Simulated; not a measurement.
This script makes the interaction energy of a dimer with the counterpoise correction of BBr₂H, SMILES BrBBr with the Python package of the program (0.2.0).

`bbr2h.py`:
```python
"""Binding of a BBr2H dimer at a trial geometry."""

import dft as az

FIRST = [
    ("Br", (0.7674, 0.2483, 1.7459)),
    ("B", (-0.2192, 0.0678, -0.0203)),
    ("Br", (0.7211, -0.7282, -1.5882)),
    ("H", (-1.2694, 0.4122, -0.1373)),
]
SECOND = [
    ("Br", (0.4576, -2.1246, 3.9876)),
    ("B", (2.1807, -2.1307, 2.9122)),
    ("Br", (2.1684, -2.8449, 1.0506)),
    ("H", (3.1346, -1.7544, 3.3407)),
]

def energy(atoms, ghosts=()):
    molecule = az.Crystal.molecule()
    for symbol, xyz in atoms:
        molecule = molecule.atom(symbol, xyz)
    calc = (
        molecule.calculation()
        .basis(gaussian="def2-SVP")
        .functional("HF")
        .accuracy("medium")
    )
    deck = calc.input()
    if ghosts:
        deck = deck.set(az.key.basis.gaussian.ghost_atoms, [{"symbol": s, "position_ang": list(xyz)} for s, xyz in ghosts])
    return az.Session.from_dict(deck).plan().execute().report["free_energy_ev"]

# monomers in their own basis and in the basis of the dimer
both = energy(FIRST + SECOND)
alone = energy(FIRST) + energy(SECOND)
ghosted = energy(FIRST, SECOND) + energy(SECOND, FIRST)
print(f"dimer {both:.6f} eV")
print(f"interaction, uncorrected   {23.060548 * (both - alone):8.3f} kcal/mol")
print(f"interaction, counterpoise  {23.060548 * (both - ghosted):8.3f} kcal/mol")
print(f"basis-set superposition    {23.060548 * (alone - ghosted):8.3f} kcal/mol")
```

How large is the interaction at this pose, and how much of it is basis-set superposition?

Uncorrected it is 12.936 kcal/mol, with the counterpoise correction 14.204 kcal/mol; the difference, 1.268 kcal/mol, is the superposition error. In this basis both values are repulsive.

What the script printed:

Running `python bbr2h.py` prints:
```text
dimer -281338.080194 eV
interaction, uncorrected     12.936 kcal/mol
interaction, counterpoise    14.204 kcal/mol
basis-set superposition       1.268 kcal/mol
```

Caveats:
- The settings weren't tested for convergence.
- The dimer is a generated trial pose of unrelaxed monomers, not a minimum, so the figure is no binding energy, and the basis set is small.
- Hartree-Fock leaves correlation out, so bond, atomisation and ionisation energies come out well too low.
- This level lacks the dispersion part of the attraction (electrostatics and induction are there), which can decide the sign where the interaction is weak.
- Wall time of the script: 20 s on 1 thread of Arm Neoverse V1 (shared host), peak memory 0.58 GiB.
